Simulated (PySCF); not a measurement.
# C₅H₁₄BP: a tour of settings, part 2 of 2

PySCF 2.14.0. Atoms count from 0.

## (5) Ultraviolet spectrum: PBE0/3-21G

The job: settings as JSON, then the geometry in Å.

```
{"job": {"kind": "uv", "xc": "PBE0", "basis": "3-21G", "nstates": 6, "ntriplets": 0, "tda": true}, "charge": 0, "multiplicity": 1}
C     -2.485047     0.506222     0.749440
C     -1.027466     0.216574     0.440208
C     -0.721258    -1.003751    -0.441367
C      0.255835    -0.142008    -1.268707
B      1.834831    -0.407310    -0.989757
P      2.155900    -0.316245     0.907687
C     -0.333791     1.115186    -0.595081
H     -2.584038     1.454941     1.274645
H     -3.063396     0.562379    -0.170527
H     -2.907675    -0.279677     1.373523
H     -0.462302     0.180084     1.382239
H     -0.286661    -1.868579     0.065520
H     -1.593248    -1.334041    -1.004865
H      0.056966    -0.184719    -2.341757
H      2.556097     0.442474    -1.424262
H      2.204860    -1.509897    -1.270566
H      1.961917     0.832767     1.654799
H      1.609820    -1.212742     1.809749
H      3.476699    -0.517371     1.273471
H      0.391472     1.833268    -0.204590
H     -1.048435     1.649388    -1.220271
```

Method: TDA PBE0/3-21G, vertical, gas phase, core orbitals frozen in the response.

Log:

```text
coarse grid: 16824 points
cycle   1  E = -561.6245980596  dE =  4.622e-01  |g| = 4.681e-01  |ddm| = 4.123e+00
cycle   2  E = -561.6224550202  dE =  2.143e-03  |g| = 4.889e-01  |ddm| = 1.811e+00
cycle   3  E = -561.6989558747  dE = -7.650e-02  |g| = 4.992e-02  |ddm| = 9.671e-01
cycle   4  E = -561.6994939291  dE = -5.381e-04  |g| = 2.177e-02  |ddm| = 9.720e-02
cycle   5  E = -561.6996202909  dE = -1.264e-04  |g| = 2.311e-03  |ddm| = 2.853e-02
cycle   6  E = -561.6996218761  dE = -1.585e-06  |g| = 7.740e-04  |ddm| = 5.198e-03
final grid: 154384 points
cycle   7  E = -561.7230350904  dE = -4.139e-05  |g| = 7.570e-03  |ddm| = 3.009e-02
cycle   8  E = -561.7230332195  dE =  1.871e-06  |g| = 8.071e-03  |ddm| = 2.109e-02
cycle   9  E = -561.7230508874  dE = -1.767e-05  |g| = 4.816e-04  |ddm| = 1.184e-02
cycle  10  E = -561.7230509528  dE = -6.546e-08  |g| = 1.343e-04  |ddm| = 9.357e-04
cycle  11  E = -561.7230509574  dE = -4.519e-09  |g| = 2.847e-05  |ddm| = 1.683e-04
cycle  12  E = -561.7230509576  dE = -1.976e-10  |g| = 9.241e-06  |ddm| = 4.725e-05
converged SCF energy = -561.7230509576

Static polarisability (au): isotropic 81.479, principal 71.917 82.950 89.570

Singlet excitations
state   eV       nm        f      main configurations
  1   6.9808    177.6   0.04515   H->L 0.96
  2   7.1220    174.1   0.00175   H->L+1 0.97
  3   7.3597    168.5   0.00583   H-1->L 0.97
  4   7.5837    163.5   0.02917   H-2->L 0.95
  5   7.7773    159.4   0.03459   H-1->L+1 0.90
  6   7.8538    157.9   0.00460   H-2->L+1 0.98
```

It took 8.6 s on 1 thread of Arm Neoverse V1, shared host; peak memory 0.57 GiB.

The orbitals next to the gap, with their largest atomic shares:

```tsv
orbital	eV	atoms
HOMO−3	-8.24	C1 21 %, C6 17 %, C2 17 %
HOMO−2	-7.73	C3 21 %, H13 15 %, C1 12 %
HOMO−1	-7.63	B4 22 %, C3 15 %, H14 14 %
HOMO	-7.13	C3 31 %, B4 24 %, C2 9 %
LUMO	0.95	P5 42 %, H18 26 %, H16 9 %
LUMO+1	1.16	P5 46 %, H16 23 %, H17 23 %
LUMO+2	2.21	P5 33 %, H18 14 %, H17 9 %
```

With each of the 6 states as a Gaussian band of 0.4 eV half-width at 1/e, the curve within the window shown has maxima at 162 nm (ε 2,800) L/(mol cm). Beyond the last state computed it falls off for lack of states. The curve at chosen wavelengths:

nm, ε (L/mol/cm) and a bar:
```
      152        844 #######
      154       1354 #############
      155       1633 ################
      157       2168 ######################
      159       2579 ###########################
      160       2713 #############################
      162       2821 ##############################
      164       2754 #############################
      165       2680 ############################
      167       2509 ##########################
      169       2371 #########################
      170       2327 ########################
      172       2283 ########################
      174       2265 ########################
      176       2219 #######################
      177       2172 #######################
      179       2013 #####################
      181       1774 ##################
      182       1631 ################
      184       1321 #############
      186       1013 #########
      187        868 ########
      189        614 #####
      191        413 ##
      192        332 #
      194        208
```

Further results of this job:

```tsv
property	computed
dipole moment (D)	3.72
polarisability (Å³)	12.07
HOMO–LUMO gap (eV)	8.08
−ε(HOMO) (eV)	7.13
```

## (6) Nuclear shieldings: KT2/pcSseg-1 in chloroform

Settings changed since step 5:

```diff
@@ -1,2 +1,2 @@
-{"job": {"kind": "uv", "xc": "PBE0", "basis": "3-21G", "nstates": 6, "ntriplets": 0, "tda": true}, "charge": 0, "multiplicity": 1}
+{"job": {"kind": "nmr", "xc": "KT2", "basis": "pcSseg-1", "solvent": "chloroform", "pop": false, "scf": {"level_shift": 0.1, "guess": "vsap"}}, "charge": 0, "multiplicity": 1}
 C     -2.485047     0.506222     0.749440
```

Method: GIAO KT2/pcSseg-1 NMR shielding, non-relativistic, IEF-PCM chloroform.

Log:

```text
final grid: 154384 points
cycle   1  E = -558.8780190349  dE =  1.010e+01  |g| = 5.376e+00  |ddm| = 3.206e+01
cycle   2  E = -519.4276331966  dE =  3.945e+01  |g| = 1.261e+01  |ddm| = 3.355e+01
cycle   3  E = -559.7108181877  dE = -4.028e+01  |g| = 5.590e+00  |ddm| = 1.123e+01
cycle   4  E = -570.9518309135  dE = -1.124e+01  |g| = 1.785e+00  |ddm| = 6.883e+00
cycle   5  E = -571.6309229106  dE = -6.791e-01  |g| = 9.461e-01  |ddm| = 2.349e+00
cycle   6  E = -571.8416868630  dE = -2.108e-01  |g| = 3.660e-01  |ddm| = 7.968e-01
cycle   7  E = -571.8803938450  dE = -3.871e-02  |g| = 1.503e-01  |ddm| = 4.663e-01
cycle   8  E = -571.8861191478  dE = -5.725e-03  |g| = 4.989e-02  |ddm| = 2.236e-01
cycle   9  E = -571.8867086821  dE = -5.895e-04  |g| = 8.075e-03  |ddm| = 4.882e-02
cycle  10  E = -571.8867233073  dE = -1.463e-05  |g| = 3.909e-03  |ddm| = 1.437e-02
cycle  11  E = -571.8867274695  dE = -4.162e-06  |g| = 7.645e-04  |ddm| = 3.564e-03
cycle  12  E = -571.8867276244  dE = -1.549e-07  |g| = 2.013e-04  |ddm| = 1.139e-03
cycle  13  E = -571.8867276357  dE = -1.128e-08  |g| = 6.401e-05  |ddm| = 2.615e-04
cycle  14  E = -571.8867276368  dE = -1.100e-09  |g| = 1.241e-05  |ddm| = 7.606e-05
cycle  15  E = -571.8867276369  dE = -4.388e-11  |g| = 2.622e-06  |ddm| = 1.945e-05
level shift removed, Fock matrix diagonalised once more
converged SCF energy = -571.8867276369

GIAO shielding tensors (ppm)
atom      isotropic    diamagn.    paramagn.     s11        s22        s33       span
  0 C      160.607     245.228     -84.622    144.622    151.382    185.815     41.193
  1 C      151.899     252.139    -100.239    141.264    153.480    160.953     19.689
  2 C      147.783     251.752    -103.969    133.407    137.357    172.586     39.178
  3 C      168.998     249.288     -80.290    152.879    171.300    182.814     29.935
  4 B      135.961     190.408     -54.447    126.304    127.911    153.667     27.363
  5 P      515.625     969.701    -454.076    492.577    500.222    554.076     61.499
  6 C      147.558     251.763    -104.205    133.406    136.971    172.297     38.891
  7 H       30.381      28.865       1.516     25.921     28.018     37.205     11.283
  8 H       30.650      30.047       0.602     27.071     29.507     35.371      8.301
  9 H       30.392      28.865       1.527     25.972     28.008     37.195     11.223
 10 H       29.543      35.174      -5.631     24.444     30.784     33.402      8.957
 11 H       29.838      33.061      -3.223     25.999     29.195     34.321      8.321
 12 H       29.575      32.582      -3.007     26.771     28.262     33.692      6.921
 13 H       29.703      31.781      -2.078     25.055     28.415     35.639     10.584
 14 H       30.204      29.705       0.500     26.050     29.401     35.162      9.112
 15 H       30.203      29.690       0.513     26.055     29.385     35.170      9.115
 16 H       27.623      30.505      -2.882     23.011     25.293     34.566     11.555
 17 H       27.634      30.492      -2.858     23.030     25.264     34.607     11.577
 18 H       27.672      27.659       0.013     23.269     23.786     35.961     12.692
 19 H       29.830      33.092      -3.261     25.979     29.249     34.264      8.285
 20 H       29.572      32.588      -3.016     26.769     28.259     33.690      6.921
```

Wall time 34 s (1 thread of Arm Neoverse V1, shared host); peak memory 0.9 GiB.

The references, computed at this level on geometries of the same kind, shield at (ppm): 1H TMS 31.60, 13C TMS 186.2. Their shielding less the atom's gives the shift. The references are single molecules in the same continuum. Atoms listed in one row are averaged.

```tsv
atoms	environment	σ (ppm)	δ (ppm)
C2, C6	sp3 CH2 in a ring	147.7	38.5
C1	sp3 CH in a ring	151.9	34.3
C0	methyl carbon	160.6	25.6
C3	sp3 CH bonded to B	169.0	17.2
H16, H17, H18	hydrogen on a phosphorus bonded to B	27.64	3.96
H10	hydrogen on an sp3 CH in a ring	29.54	2.06
H12, H20	hydrogen on an sp3 CH2 in a ring	29.57	2.03
H13	hydrogen on an sp3 CH bonded to B	29.70	1.90
H11, H19	hydrogen on an sp3 CH2 in a ring	29.83	1.77
H14, H15	hydrogen on a boron bonded to C, P	30.20	1.40
H7, H8, H9	hydrogen on a methyl carbon	30.47	1.13
B4	boron bonded to C, P, 2 H	136.0	–
P5	phosphorus bonded to B, 3 H	515.6	–
```

Ring of atoms C1, C2, C3, C6: NICS(0) -0.7, NICS(1) -0.6, NICS(1)zz 1.2 ppm (means of both faces).

The two faces differ (NICS(1)zz -1.7 and 4.1 ppm).

## (7) What came out

The summary covers parts 1 to 2.

| quantity | value |
| --- | --- |
| largest coupling of the table (wB97X-D/IGLO-II) | 1J(P,H) P5–H16, 286.9 Hz |
| lowest singlet (PBE0/3-21G) | 6.98 eV (178 nm), f = 0.045 |
| 13C shifts against TMS (KT2/pcSseg-1, chloroform, means over atoms taken as alike) | 38.5, 34.3, 25.6, 17.2 ppm |
| 1H shifts against TMS (KT2/pcSseg-1, chloroform, means over atoms taken as alike) | 3.96, 2.06, 2.03, 1.90, 1.77, 1.40, 1.13 ppm |
| shieldings of B, P (KT2/pcSseg-1, chloroform) | B4 136.0, P5 515.6 ppm |
| property runs in this session | 5, of which 1 failed and 1 gave unsound results |

What this shows: Single values in the summary come from the first run of each kind that ended normally (KT2/pcSseg-1; PBE0/3-21G; wB97X-D/IGLO-II), which need not be the best level. In the run at wB97X-D/IGLO-II, the largest coupling of the table is P5–H16 (mean over like pairs), 286.9 Hz, of which the Fermi-contact term gives 283.6 Hz. Couplings across rotatable bonds belong to this one conformer; where others are populated, the observed values are averages. The lowest singlet, at 6.98 eV, is HOMO→LUMO 0.96 and is weak. The basis of PBE0/3-21G has no diffuse functions, so Rydberg states are missing and the high states are unreliable. At KT2/pcSseg-1: The widest tensor belongs to P5: span 61 ppm, with a paramagnetic part of -454 ppm.
